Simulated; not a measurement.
# GaSn: candidate structures, part 3 of 3

2 trial structures of GaSn are relaxed, then compared.

DFT PBE, scalar-relativistic, plane waves, PAW.

## Step 7: Changing settings: ecutwfc 14.7 Ry

Contents of input.yaml:

```yaml
crystal:
  lattice:
    - [3.6164633334, 0.0, 0.0]
    - [0.0, 3.6164633334, 0.0]
    - [0.0, 0.0, 3.6164633334]
  atoms:
    - { symbol: Ga, position: [0.0, 0.0, 0.0] }
    - { symbol: Sn, position: [0.5, 0.5, 0.5] }
basis:
  ecutwfc: "14.7 Ry"
kpoints:
  mp_grid: { grid: [16, 16, 16] }
hamiltonian:
  xc: pbe
scf:
  occupations: { method: gaussian, width: 0.1 }
output:
  forces: true
  eigenvalues: true
  stress: true
```

On the command line:

```console
dft run input.yaml --threads 1 --pin off --max-ram 2560MiB --backend cpu --events-out ev --progress --plain --runs-dir out
```

The log of the run, cut to the lines that bear on the results:

```text
Warning: basis.ecutwfc = 200.00368890801178 eV is below the records' recommended 420 eV, and the density's cutoff is lower with it unless basis.ecutrho_ratio is high enough to keep the records' density cutoff: compare with a run at a higher cutoff
Warning: RAYON_NUM_THREADS=1 ignored (pool sized by the plan → 1); use --threads N
[...]
Pseudopotentials: kind: paw
Pseudopotential: Ga, paw, valence charge 13, recommended cutoff 420 eV (normal), Ga.paw
Pseudopotential: Sn, paw, valence charge 14, recommended cutoff 420 eV (normal), Sn.paw
Functional definition: PBE
[...]
SCF converged after 8 iterations
Free energy (F): -9793.912115 eV
[...]
E sigma→0 (E₀):  -9793.908756 eV
Entropy (-TS):   -0.006718 eV (-3.359 meV/atom)
Fermi energy:    10.000647 eV
[...]
--- Forces (eV/Å), atoms counted from 1 ---
  atom   1  Ga    -0.00000000     0.00000000     0.00000000
  atom   2  Sn     0.00000000    -0.00000000     0.00000000
[...]
--- Stress (GPa, compression-positive) ---
        1.965527       0.000000       0.000000
       -0.000000       1.965527       0.000000
       -0.000000       0.000000       1.965527
  P = ⅓ Tr σ = 1.9655 GPa (19.655 kbar)
--- Band table (eV; the first three rows and the last of 165) ---
[... band rows left out ...]
[...]
```

It took 8 s on 1 thread of Arm Neoverse N1, shared host; peak memory 0.36 GiB.

```
    run     ending  energy change  pressure (GPa)  gap (eV)  force (eV/Å)  cycles  time
 step 6  converged              0             0.0      0.00          0.00       -  97 s
variant  converged  +6.60 eV/atom             2.0      0.00          0.00       8   8 s
```

Changing the cutoff moves the energy by +6.60 eV/atom, and the pressure goes from 0.0 to 2.0 GPa. The lower cutoff gives the higher energy: the smaller basis describes the state less well. The log warns that the cutoff is under what these potentials recommend, so the shift is basis error. These settings are too coarse to quote as the system's properties.

## Step 8: Second relaxation (candidate B)

Contents of input.yaml:

```yaml
crystal:
  lattice:
    - [3.6164633334, 0.0, 0.0]
    - [0.0, 3.6164633334, 0.0]
    - [0.0, 0.0, 3.6164633334]
  atoms:
    - { symbol: Ga, position: [0.0, 0.0, 0.0] }
    - { symbol: Sn, position: [0.5, 0.5, 0.5] }
basis:
  ecutwfc: 420
kpoints:
  mp_grid: { grid: [16, 16, 16] }
hamiltonian:
  xc: pbe
scf:
  occupations: { method: gaussian, width: 0.1 }
output:
  forces: true
  stress: true
  eigenvalues: true
relax:
  adjacent_minimum: "off"
  f_tol: 0.01
  max_steps: 80
  cell: { stress_tol: 0.05 }
```

On the command line:

```console
dft run input.yaml --threads 1 --pin off --max-ram 2560MiB --backend cpu --events-out ev --progress --plain --runs-dir out
```

The log of the run, cut to the lines that bear on the results:

```text
Warning: RAYON_NUM_THREADS=1 ignored (pool sized by the plan → 1); use --threads N
[...]
[... 4 set-up lines as earlier in the session ...]
[...]
Crystal: 2 atoms, lattice volume = 47.299 Å³
[...]
--- Band table (eV; the first three rows and the last of 165) ---
[... band rows left out ...]
[...]
--- Relaxed structure (1 steps of the walk, 1 accepted, 1 SCFs on fresh bases) ---
  F+E_penalty+E_count = -9807.10466663 eV   max|allowed force component| = 2.654e-30 eV/Å   (the final SCF, on the basis selected at the relaxed cell)
  cell:  # Å, volume = 47.2990 Å³
    - [3.6164633334, 0.0, 0.0]
    - [0.0, 3.6164633334, 0.0]
    - [0.0, 0.0, 3.6164633334]
  atoms:
    - { symbol: Ga, position: [0.0, 0.0, 0.0] }
    - { symbol: Sn, position: [0.5, 0.5, 0.5] }
```

It took 44 s on 1 thread of Arm Neoverse N1, shared host; peak memory 0.46 GiB.

Relaxation path:

| step | energy from step 1 (eV/cell) | largest force component (eV/Å) | pressure (GPa) | volume (Å³) |
| --- | --- | --- | --- | --- |
| 1 | 0.0000 | 0.0000 | 0.00 | 47.30 |
| 2 | 0.0000 | 0.0000 | 0.00 | 47.30 |

Step 1 is the start. Step 2 repeats the geometry before it on a plane-wave basis chosen anew for that cell, so its energy need not be comparable with the rows above.

|  | before | after | change |
| --- | --- | --- | --- |
| a (Å) | 3.616 | 3.616 | 0.0 % |
| b (Å) | 3.616 | 3.616 | 0.0 % |
| c (Å) | 3.616 | 3.616 | 0.0 % |
| volume (Å³/atom) | 23.65 | 23.65 | 0.0 % |
| shortest distance (Å) | 3.132 | 3.132 | 0.0 % |
| space group (0.01 Å) | Pm-3m | Pm-3m | same |

Forces and stress were held to the start's 48 operations: a distortion of lower symmetry was not tested.

## Step 9: Changed: mp_grid.grid [24, 24, 24], scf.algorithm density_mixing

Contents of input.yaml:

```yaml
crystal:
  lattice:
    - [3.6164633334, 0.0, 0.0]
    - [0.0, 3.6164633334, 0.0]
    - [0.0, 0.0, 3.6164633334]
  atoms:
    - { symbol: Ga, position: [0.0, 0.0, 0.0] }
    - { symbol: Sn, position: [0.5, 0.5, 0.5] }
basis:
  ecutwfc: 420
kpoints:
  mp_grid: { grid: [24, 24, 24] }
hamiltonian:
  xc: pbe
scf:
  occupations: { method: gaussian, width: 0.1 }
  algorithm: density_mixing
output:
  forces: true
  eigenvalues: true
  stress: true
```

On the command line:

```console
dft run input.yaml --threads 1 --pin off --max-ram 2560MiB --backend cpu --events-out ev --progress --plain --runs-dir out
```

The log of the run, cut to the lines that bear on the results:

```text
Warning: RAYON_NUM_THREADS=1 ignored (pool sized by the plan → 1); use --threads N
[...]
[... 4 set-up lines as earlier in the session ...]
[...]
Crystal: 2 atoms, lattice volume = 47.299 Å³
[...]
Entropy (-TS):   -0.005199 eV (-2.600 meV/atom)
Fermi energy:    10.066424 eV
[...]
--- Forces (eV/Å), atoms counted from 1 ---
  atom   1  Ga    -0.00000000     0.00000000    -0.00000000
  atom   2  Sn     0.00000000     0.00000000     0.00000000
[...]
--- Stress (GPa, compression-positive) ---
       -0.089795      -0.000000       0.000000
       -0.000000      -0.089795       0.000000
        0.000000       0.000000      -0.089795
  P = ⅓ Tr σ = -0.0898 GPa (-0.898 kbar)
--- Band table (eV; the first three rows and the last of 455) ---
[... band rows left out ...]
[...]
```

Wall time 52 s (1 thread of Arm Neoverse N1, shared host); peak memory 0.64 GiB.

```
    run     ending  energy change  pressure (GPa)  gap (eV)  force (eV/Å)  cycles  time
 step 8  converged              0             0.0      0.00          0.00       -  44 s
variant  converged  -2.8 meV/atom            -0.1      0.00          0.00       6  52 s
```

Changing the k-point mesh and solver moves the energy by -2.8 meV/atom. The energy is not variational in the mesh, so the sign tells nothing. Of the settings changed, the mesh is the one that moves energies this far.

## Step 10: Ranking

The summary covers parts 1 to 3. Changes of volume or cell count from the first structure of part 1.

Formation energies count from the elements, computed with the same settings in runs not shown here.

```
candidate                                   start  space group at the end  atoms  volume (Å³/atom)  energy above the lowest (meV/atom)  gap on the mesh (eV)  formation energy (eV/atom)
        B  caesium chloride type (Pm-3m, No. 221)                   Pm-3m      2             23.65                                 0.0                  0.00                      +0.066
        A              CoO type (I4/mmm, No. 139)                   Fm-3m      2             24.43                                17.7                  0.00                      +0.083
```

In words: B (Pm-3m) is lowest, 18 meV/atom under A. Other structures, not tried here, may lie lower. Candidate A ended in another space group than at the start: I4/mmm to Fm-3m. The lowest formation energy here, +0.07 eV/atom, is positive, so the elements lie lower than the structures tried; another structure of the compound can lie lower.
